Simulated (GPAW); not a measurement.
Runs of GPAW 26.7.0 on MoI. The structure is cubic, space group F-43m (No. 216). Conventional cell: a = 6.358 Å, b = 6.358 Å, c = 6.358 Å, α = 90.00°, β = 90.00°, γ = 90.00°. Mo (site symmetry -43m) is surrounded by 4 I at 2.75 Å. I (site symmetry -43m) is surrounded by 4 Mo at 2.75 Å. The cell was built by a generator and needn't be a form met in nature.

```csv
task,level,potentials or basis,U,cell,k mesh,optimizer,fmax,max steps,convergence,band path,gap on the mesh (eV),pressure (GPa),relaxed volume (Å³/atom)
relaxation of cell and atoms,PBE+U,"GPAW PAW data sets (gpaw-data 1.2.1), pw",Mo d U = 2 eV,relaxed,7 × 7 × 7,BFGS,0.02 eV/Å,60,density=1e-05 forces=0.0001,-,none,-0.1,(b)
relaxation of cell and atoms,PBE+U,"GPAW PAW data sets (gpaw-data 1.2.1), pw",Mo d U = 4 eV,relaxed,7 × 7 × 7,BFGS,0.02 eV/Å,60,density=1e-05 forces=0.0001,-,none,0.0,32.84
relaxation of cell and atoms,PBE+U,"GPAW PAW data sets (gpaw-data 1.2.1), pw",Mo d U = 3 eV,relaxed,7 × 7 × 7,BFGS,0.02 eV/Å,60,density=1e-05 forces=0.0001,-,none,0.0,31.25
relaxation of cell and atoms,PBE+U,"GPAW PAW data sets (gpaw-data 1.2.1), pw",Mo d U = 5 eV,relaxed,7 × 7 × 7,BFGS,0.02 eV/Å,60,density=1e-05 forces=0.0001,-,none,0.1,(a)
band structure,LDA,"the program's PAW data sets (release 1.2.1) made for this functional, pw",-,as given,5 × 5 × 5,-,-,-,-,"GXWKGLUWLK,UX",-,-11.1,-
relaxation of cell and atoms,LDA,"the program's PAW data sets (release 1.2.1) made for this functional, pw",-,relaxed,5 × 5 × 5,BFGS,0.02 eV/Å,60,density=1e-05 forces=0.0001,-,none,-0.1,26.69
relaxation of cell and atoms,PBE,"GPAW PAW data sets (gpaw-data 1.2.1), pw",-,relaxed,7 × 7 × 7,BFGS,0.02 eV/Å,60,density=1e-05 forces=0.0001,-,none,0.0,28.43
```

Alike in all rows: no spin polarisation; cutoff (eV) 600; smearing fermi-dirac 0.05 eV.

**Question.** Fill in the values left out.

**Answer.** (a) 34.39; (b) 29.84.

Caveats: an odd number of electrons without spin polarisation forces a metal; a magnetic or distorted state may lie lower; the real-space grid changes only in steps as the cell moves (some runs); U without spin polarisation on a metal has little footing (some runs); spin-orbit coupling is left out, which moves the levels of the heavy elements (some runs); the volume moved by over 15 % at a fixed basis, so the end points are rough (some runs).

A k mesh can miss the band edges, and the runs leave out spin-orbit coupling on I, Mo.

A gap of «none» marks a metal or a gap under the smearing width.

Wall-clock times with 2 atoms in the input: LDA cell relaxation, 43 s; LDA band structure, 60 s; PBE+U cell relaxation (4 runs), 63 to 88 s each; PBE cell relaxation, 87 s. They ran on one thread of Arm Neoverse V1. This isn't a like-for-like benchmark. The hosts were shared, so the times are rough.
